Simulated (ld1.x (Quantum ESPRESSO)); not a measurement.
**F: generating and testing an RRKJ potential**

Aim: build the potential from the settings below, then test how well it stands in for the atom: other configurations, scattering, ghost states and the plane-wave cutoff that it needs.

The numbers are computed with ld1.x (Quantum ESPRESSO) 7.5 (PBEsol, scalar-relativistic, spin-unpolarised reference atom).

### Step 1. Starting point

The settings as typed:

* element: fluorine (F, Z = 9)
* type: norm-conserving RRKJ (Kleinman–Bylander form)
* frozen core: [He]
* valence charge: 7
* reference configuration: 2s2 2p5
* partial waves: 2p (bound): rc 1.65 bohr; 3d channel at -0.2 Ry: rc 1.60 bohr; 2s (bound): rc 0.70 bohr
* local potential: the s channel
* core correction: not asked for

### Step 2. The generation run

Contents of F.in:

```
 &input
   title='F', zed=9., rel=1, dft='PBESOL', iswitch=3,
   config='[He] 2s2 2p5 3d-2',
   nld=3, rlderiv=1.80, eminld=-4.0, emaxld=5.0, deld=0.02
 /
 &inputp
   pseudotype=2, tm=.false., lloc=0,
   nlcc=.false.,
   file_pseudopw='F.UPF', file_wfcaegen='ae.wfc', file_wfcncgen='nc.wfc', file_beta='beta', file_chi='chi'
 /
3
2P  2  1   5.00   0.00  1.65  1.65  0.0
3D  3  2  -2.00  -0.20  1.60  1.60  0.0
2S  1  0   2.00   0.00  0.70  0.70  0.0
 &test
   configts(1)='2s2 2p5'
 /
```

Started as:

```
$ ld1.x < F.in > F.out
```

The output, F.out (without the banner and most projector matrices):

```text
     Program LD1 v.7.5
     --------------------------- All-electron run ----------------------------

     F
     scalar relativistic calculation

     atomic number is  9.00
     dft =PBESOL   lsd =0 sic =0 latt =0  beta=0.20 tr2=1.0E-14
     Exchange-correlation= PBESOL
                           (   1   4  10   8   0   0   0)
     mesh =1105 r(mesh) =  99.76081 a.u. xmin = -7.00 dx = 0.01250
     1 Ry =  13.60569312 eV, c = 137.03599908

     n l     nl                  e(Ry)          e(Ha)          e(eV)
     1 0     1S 1( 2.00)       -48.5945       -24.2973      -661.1624
     2 0     2S 1( 2.00)        -2.1844        -1.0922       -29.7204
     2 1     2P 1( 5.00)        -0.8123        -0.4061       -11.0517

     final scf error:  6.2E-15 reached in  22 iterations

     Etot =    -198.896219 Ry,     -99.448109 Ha,   -2706.120914 eV

     Ekin =     198.653027 Ry,      99.326514 Ha,    2702.812130 eV
     Encl =    -476.966171 Ry,    -238.483086 Ha,   -6489.455358 eV
     Eh   =      99.223089 Ry,      49.611545 Ha,    1349.998903 eV
     Exc  =     -19.806164 Ry,      -9.903082 Ha,    -269.476588 eV

     normalization and overlap integrals

     s(1S/1S) =  1.000000  <r> =   0.1767  <r2> =    0.0421  r(max) =   0.1139
     s(2S/2S) =  1.000000  <r> =   1.0060  <r2> =    1.2343  r(max) =   0.7617
     s(2P/2P) =  1.000000  <r> =   1.1047  <r2> =    1.6352  r(max) =   0.7066

     ------------------------ End of All-electron run ------------------------

     --------------------- Generating NC pseudopotential ---------------------

      Generating local pot.: lloc=0, matching radius rcloc =   0.7000

      Wfc   2P  rcut= 1.653  Estimated cut-off energy=       65.46 Ry
      This function has    0 nodes for 0 < r <    1.653

      Wfc   3D  rcut= 1.612  Estimated cut-off energy=       84.55 Ry
      This function has    0 nodes for 0 < r <    1.612

     ------------------- End of pseudopotential generation -------------------

     [... the all-electron block is printed once more ...]


     Computing logarithmic derivative in   1.79328
     Computing logarithmic derivative in   1.79328
     Computing the partial wave expansion
       no projector for channel:   0
     R is outside the sphere for l=    1 j= 0.00
     R is outside the sphere for l=    2 j= 0.00

     ---------------------- Testing the pseudopotential ----------------------

     F
     scalar relativistic calculation

     atomic number is  9.00   valence charge is  7.00
     dft =PBESOL   lsd =0 sic =0 latt =0  beta=0.20 tr2=1.0E-14
     mesh =1105 r(mesh) =  99.76081 xmin = -7.00 dx = 0.01250

     n l     nl             e AE (Ry)        e PS (Ry)    De AE-PS (Ry)
     1 0     2S   1( 2.00)       -2.18441       -2.18447        0.00006
     2 1     2P   1( 5.00)       -0.81228       -0.81228        0.00000

     eps = 6.8E-15  iter = 26

     Etot =    -198.896219 Ry,     -99.448109 Ha,   -2706.120914 eV
     Etotps =   -46.629732 Ry,     -23.314866 Ha,    -634.429820 eV

     Ekin =      29.411101 Ry,      14.705550 Ha,     400.158415 eV
     Encl =     -98.868782 Ry,     -49.434391 Ha,   -1345.178314 eV
     Ehrt =      40.809049 Ry,      20.404525 Ha,     555.235400 eV
     Ecxc =      -8.591882 Ry,      -4.295941 Ha,    -116.898515 eV
     Epseu=      -9.389217 Ry,      -4.694609 Ha,    -127.746806 eV

     ---------------------- End of pseudopotential test ----------------------
```

It took 1.9 s on 1 thread of Intel Xeon Platinum 8488C, shared host. (Generation and the later configuration tests together.)

Partial waves on a coarse radial grid (AE all-electron, PS pseudo):

| r (bohr) | 2p AE | 2p PS | 2s AE | 2s PS |
| --- | --- | --- | --- | --- |
| 0.082 | 0.1004 | 0.0283 | -0.4495 | 0.0928 |
| 0.165 | 0.2907 | 0.1109 | -0.3039 | 0.1971 |
| 0.248 | 0.4804 | 0.2372 | 0.0169 | 0.3218 |
| 0.330 | 0.6359 | 0.3891 | 0.3377 | 0.4707 |
| 0.413 | 0.7540 | 0.5520 | 0.6051 | 0.6403 |
| 0.495 | 0.8334 | 0.7039 | 0.7983 | 0.8012 |
| 0.578 | 0.8811 | 0.8331 | 0.9259 | 0.9254 |
| 0.660 | 0.9022 | 0.9260 | 0.9958 | 0.9958 |
| 0.742 | 0.9036 | 0.9797 | 1.0224 | 1.0224 |
| 0.825 | 0.8902 | 0.9949 | 1.0166 | 1.0166 |
| 0.908 | 0.8663 | 0.9768 | 0.9878 | 0.9878 |
| 0.990 | 0.8356 | 0.9346 | 0.9442 | 0.9442 |
| 1.072 | 0.8004 | 0.8780 | 0.8911 | 0.8911 |
| 1.155 | 0.7621 | 0.8152 | 0.8321 | 0.8321 |
| 1.238 | 0.7224 | 0.7538 | 0.7709 | 0.7709 |
| 1.320 | 0.6829 | 0.6984 | 0.7103 | 0.7103 |
| 1.402 | 0.6438 | 0.6498 | 0.6513 | 0.6513 |
| 1.485 | 0.6051 | 0.6066 | 0.5940 | 0.5940 |
| 1.568 | 0.5677 | 0.5678 | 0.5398 | 0.5398 |
| 1.650 | 0.5321 | 0.5321 | 0.4897 | 0.4897 |
| 1.733 | 0.4978 | 0.4978 | 0.4426 | 0.4426 |
| 1.815 | 0.4655 | 0.4655 | 0.3996 | 0.3996 |
| 1.898 | 0.4345 | 0.4345 | 0.3597 | 0.3597 |
| 1.980 | 0.4057 | 0.4057 | 0.3236 | 0.3236 |
| 2.062 | 0.3785 | 0.3785 | 0.2908 | 0.2908 |
| 2.145 | 0.3526 | 0.3526 | 0.2606 | 0.2606 |

### Step 3. Testing the new file in other configurations

Contents of F.test.in:

```
 &input
   title='F', zed=9., rel=1, dft='PBESOL', iswitch=2,
   config='[He] 2s2 2p5 3d-2'
 /
 &test
   file_pseudo='F.UPF', nconf=8,
   configts(1)='2s2 2p5',
   configts(2)='2s2 2p4',
   configts(3)='2s2 2p3',
   configts(4)='2s2 2p2',
   configts(5)='2s2 2p1',
   configts(6)='2s2 2p5.3',
   configts(7)='2s2 2p4.5',
   configts(8)='2s1 2p5'
 /
```

Started as:

```
$ ld1.x < F.test.in > F.test.out
```

F.test.out, the pseudopotential blocks, each with the warnings that came before it:

```text
     ---------------------- Testing the pseudopotential ----------------------

     F
     scalar relativistic calculation

     atomic number is  9.00   valence charge is  7.00
     dft =PBESOL   lsd =0 sic =0 latt =0  beta=0.20 tr2=1.0E-14
     mesh =1105 r(mesh) =  99.76081 xmin = -7.00 dx = 0.01250

     n l     nl             e AE (Ry)        e PS (Ry)    De AE-PS (Ry)
     1 0     2S   1( 2.00)       -2.18441       -2.18447        0.00006
     2 1     2P   1( 5.00)       -0.81228       -0.81228        0.00000

     eps = 7.9E-15  iter = 32

     Etot =    -198.896219 Ry,     -99.448109 Ha,   -2706.120914 eV
     Etotps =   -46.629732 Ry,     -23.314866 Ha,    -634.429818 eV

     Ekin =      29.411101 Ry,      14.705551 Ha,     400.158416 eV
     Encl =     -98.868782 Ry,     -49.434391 Ha,   -1345.178313 eV
     Ehrt =      40.809049 Ry,      20.404525 Ha,     555.235400 eV
     Ecxc =      -8.591882 Ry,      -4.295941 Ha,    -116.898515 eV
     Epseu=      -9.389217 Ry,      -4.694609 Ha,    -127.746806 eV

     ---------------------- End of pseudopotential test ----------------------

     ---------------------- Testing the pseudopotential ----------------------

     F
     [...]
     n l     nl             e AE (Ry)        e PS (Ry)    De AE-PS (Ry)
     1 0     2S   1( 2.00)       -3.46782       -3.47191        0.00409
     2 1     2P   1( 4.00)       -2.07413       -2.06096       -0.01317  !

     eps = 5.2E-15  iter = 23

     Etot =    -197.476466 Ry,     -98.738233 Ha,   -2686.804198 eV
     Etotps =   -45.214380 Ry,     -22.607190 Ha,    -615.172983 eV
     dEtot_ae =       1.419752 Ry
     dEtot_ps =       1.415351 Ry,   Delta E=       0.004401 Ry

     [...]
     ---------------------- End of pseudopotential test ----------------------

     ---------------------- Testing the pseudopotential ----------------------

     F
     [...]
     n l     nl             e AE (Ry)        e PS (Ry)    De AE-PS (Ry)
     1 0     2S   1( 2.00)       -4.97983       -4.97091       -0.00892  !
     2 1     2P   1( 3.00)       -3.59242       -3.52872       -0.06369  !

     eps = 7.4E-15  iter = 20

     Etot =    -194.663071 Ry,     -97.331535 Ha,   -2648.526004 eV
     Etotps =   -42.435155 Ry,     -21.217577 Ha,    -577.359694 eV
     dEtot_ae =       4.233148 Ry
     dEtot_ps =       4.194577 Ry,   Delta E=       0.038571 Ry

     [...]
     ---------------------- End of pseudopotential test ----------------------

     Warning: n=2, l=1 expected 0 nodes, found 1
     ---------------------- Testing the pseudopotential ----------------------

     F
     [...]
     n l     nl             e AE (Ry)        e PS (Ry)    De AE-PS (Ry)
     1 0     2S   1( 2.00)       -6.68351       -6.62838       -0.05513  !
     2 1     2P   1( 2.00)       -5.33500       -5.15989       -0.17511  !

     eps = 9.7E-15  iter = 21

     Etot =    -190.217225 Ry,     -95.108612 Ha,   -2588.037188 eV
     Etotps =   -38.102556 Ry,     -19.051278 Ha,    -518.411680 eV
     dEtot_ae =       8.678994 Ry
     dEtot_ps =       8.527176 Ry,   Delta E=       0.151818 Ry

     [...]
     ---------------------- End of pseudopotential test ----------------------

     ---------------------- Testing the pseudopotential ----------------------

     F
     [...]
     n l     nl             e AE (Ry)        e PS (Ry)    De AE-PS (Ry)
     1 0     2S   1( 2.00)       -8.55411       -8.40518       -0.14893  !
     2 1     2P   1( 1.00)       -7.27887       -6.91145       -0.36741  !

     eps = 9.5E-15  iter = 26

     Etot =    -183.926283 Ry,     -91.963141 Ha,   -2502.444558 eV
     Etotps =   -32.075208 Ry,     -16.037604 Ha,    -436.405432 eV
     dEtot_ae =      14.969936 Ry
     dEtot_ps =      14.554524 Ry,   Delta E=       0.415412 Ry

     [...]
     ---------------------- End of pseudopotential test ----------------------

     ---------------------- Testing the pseudopotential ----------------------

     F
     [...]
     n l     nl             e AE (Ry)        e PS (Ry)    De AE-PS (Ry)
     1 0     2S   1( 2.00)       -1.85443       -1.85241       -0.00202
     2 1     2P   1( 5.30)       -0.49277       -0.49304        0.00027

     eps = 2.6E-15  iter = 32

     Etot =    -199.091187 Ry,     -99.545594 Ha,   -2708.773594 eV
     Etotps =   -46.824781 Ry,     -23.412391 Ha,    -637.083606 eV
     dEtot_ae =      -0.194968 Ry
     dEtot_ps =      -0.195050 Ry,   Delta E=       0.000081 Ry

     [...]
     ---------------------- End of pseudopotential test ----------------------

     ---------------------- Testing the pseudopotential ----------------------

     F
     [...]
     n l     nl             e AE (Ry)        e PS (Ry)    De AE-PS (Ry)
     1 0     2S   1( 2.00)       -2.79410       -2.79727        0.00317
     2 1     2P   1( 4.50)       -1.40819       -1.40474       -0.00345

     eps = 7.2E-15  iter = 17

     Etot =    -198.344238 Ry,     -99.172119 Ha,   -2698.610838 eV
     Etotps =   -46.078374 Ry,     -23.039187 Ha,    -626.928222 eV
     dEtot_ae =       0.551980 Ry
     dEtot_ps =       0.551357 Ry,   Delta E=       0.000623 Ry

     [...]
     ---------------------- End of pseudopotential test ----------------------

     ---------------------- Testing the pseudopotential ----------------------

     F
     [...]
     n l     nl             e AE (Ry)        e PS (Ry)    De AE-PS (Ry)
     1 0     2S   1( 1.00)       -3.48092       -3.50777        0.02685  !
     2 1     2P   1( 5.00)       -2.08348       -2.09497        0.01148  !

     eps = 5.4E-15  iter = 26

     Etot =    -196.080875 Ry,     -98.040438 Ha,   -2667.816219 eV
     Etotps =   -43.802526 Ry,     -21.901263 Ha,    -595.963720 eV
     dEtot_ae =       2.815343 Ry
     dEtot_ps =       2.827206 Ry,   Delta E=      -0.011863 Ry

     [...]
     ---------------------- End of pseudopotential test ----------------------
```

Energies count from the reference configuration 2s2 2p5; the error is all-electron less pseudo. A star marks tests that logged a warning.

```csv
valence configuration,charge,ΔE all-electron (eV),error AE − PS (meV)
2s2 2p4,+1,19.317,+60
2s2 2p3,+2,57.595,+525
2s2 2p2 *,+3,118.084,+2066
2s2 2p1,+4,203.676,+5652
2s2 2p5.3,-0.3,-2.653,+1.1
2s2 2p4.5,+0.5,7.510,+8.5
2s1 2p5,+1,38.305,-161
```

### Step 4. Logarithmic derivatives

Taken from the files of the generation run. The phase is arctan(r·u′/u) with u = r·R, unwrapped, with energies in Ry. A pole is an energy at which the radial function vanishes at the test radius. The pseudo phase is shifted by a multiple of π to meet the all-electron one at the reference energy. Levels narrower than the energy grid can be missing from the poles. The last column is the largest difference on the grid between −1 and +1 Ry.

| channel | radius (bohr) | reference (Ry) | poles AE | poles PS | window around the reference with phases within 0.05 rad (Ry) | largest difference near zero (rad) |
| --- | --- | --- | --- | --- | --- | --- |
| s | 1.79 | -2.18 | -1.61 | -1.61 | the whole range | 0.001 |
| p | 1.79 | -0.81 | -0.16 | -0.15 | below 2.1 | 0.013 |
| d | 1.79 | -0.20 | none | none | the whole range | 0.000 |

Phases (rad) along the scan:

| E (Ry) | p AE | p PS | s AE | s PS |
| --- | --- | --- | --- | --- |
| -4.00 | 1.274 | 1.275 | 1.190 | 1.190 |
| -3.52 | 1.248 | 1.249 | 1.106 | 1.106 |
| -3.04 | 1.212 | 1.214 | 0.906 | 0.906 |
| -2.56 | 1.160 | 1.162 | 0.011 | 0.011 |
| -2.08 | 1.067 | 1.071 | -1.290 | -1.290 |
| -1.60 | 0.852 | 0.857 | -1.576 | -1.576 |
| -1.12 | -0.005 | 0.000 | -1.687 | -1.687 |
| -0.64 | -1.252 | -1.252 | -1.756 | -1.756 |
| -0.16 | -1.572 | -1.568 | -1.811 | -1.811 |
| 0.32 | -1.703 | -1.695 | -1.864 | -1.865 |
| 0.80 | -1.789 | -1.776 | -1.923 | -1.924 |
| 1.28 | -1.865 | -1.844 | -1.995 | -1.997 |
| 1.76 | -1.947 | -1.914 | -2.092 | -2.095 |
| 2.24 | -2.052 | -1.996 | -2.234 | -2.239 |
| 2.72 | -2.205 | -2.104 | -2.461 | -2.470 |
| 3.20 | -2.456 | -2.262 | -2.832 | -2.850 |
| 3.68 | -2.885 | -2.511 | -3.342 | -3.366 |
| 4.16 | -3.460 | -2.905 | -3.800 | -3.821 |
| 4.64 | -3.918 | -3.408 | -4.096 | -4.110 |

### Step 5. Plane-wave convergence, by spherical Bessel functions

This step uses the generator's waves and projectors in a separate script. Basis: spherical Bessel functions vanishing at 20 bohr, q² up to the cutoff; potential fixed at the reference.

All-electron valence levels (Ry): 2p -0.8123, 2s -2.1844. The lowest levels of each channel (Ry) by cutoff; the last column sums, over occupied levels, occupation times the distance from the level at 400 Ry. A positive value at high cutoff is not a bound level.

| cutoff (Ry) | p #1 | d #1 | s #1 | f #1 | Σ f·Δε (mRy) |
| --- | --- | --- | --- | --- | --- |
| 8 | -0.0184 | 0.0807 | -1.8664 | 0.1213 | 4605.3 |
| 21 | -0.4793 | 0.0807 | -1.9365 | 0.1213 | 2160.4 |
| 50 | -0.8118 | 0.0807 | -2.1049 | 0.1213 | 161.3 |
| 90 | -0.8123 | 0.0807 | -2.1765 | 0.1213 | 15.9 |
| 110 | -0.8123 | 0.0807 | -2.1795 | 0.1213 | 9.9 |
| 180 | -0.8123 | 0.0807 | -2.1816 | 0.1213 | 5.5 |
| 260 | -0.8123 | 0.0807 | -2.1842 | 0.1213 | 0.4 |
| 350 | -0.8123 | 0.0807 | -2.1843 | 0.1213 | 0.1 |
| 400 | -0.8123 | 0.0807 | -2.1844 | 0.1213 | 0.0 |

The sum stays within 10 mRy from 110 Ry and within 1 mRy from 260 Ry. The sum leaves out empty levels, which can need more. Ghost test: no level below the all-electron spectrum of its channel (p, d, s, f tested).

### Step 6. What came out

| quantity | value |
| --- | --- |
| cutoffs for 10 and 1 mRy, occupied levels | 110 Ry and 260 Ry |
| bound ghosts | none found |
| largest test error (AE − PS) | +5652 meV, for 2s2 2p1 |
| largest phase difference near zero energy, channels read | 0.013 rad |

The worst unpolarised test, 2s2 2p1, is off by 5652 meV on 203.7 eV; by total energies transferability rates as poor. That test lies far up in energy; among those under 40 eV, nearer to bonding, the largest error is 161 meV. It counts as hard, with 110 Ry needed at the looser tolerance. The slowest occupied level is 2s: taken alone it needs 230 Ry to come within 1 mRy, against 50 Ry for 2p. The Bessel-basis test finds no level below the valence levels. Near zero energy the phases of the channels with partial waves agree within 0.013 rad. All of this concerns the isolated atom, not yet a solid.
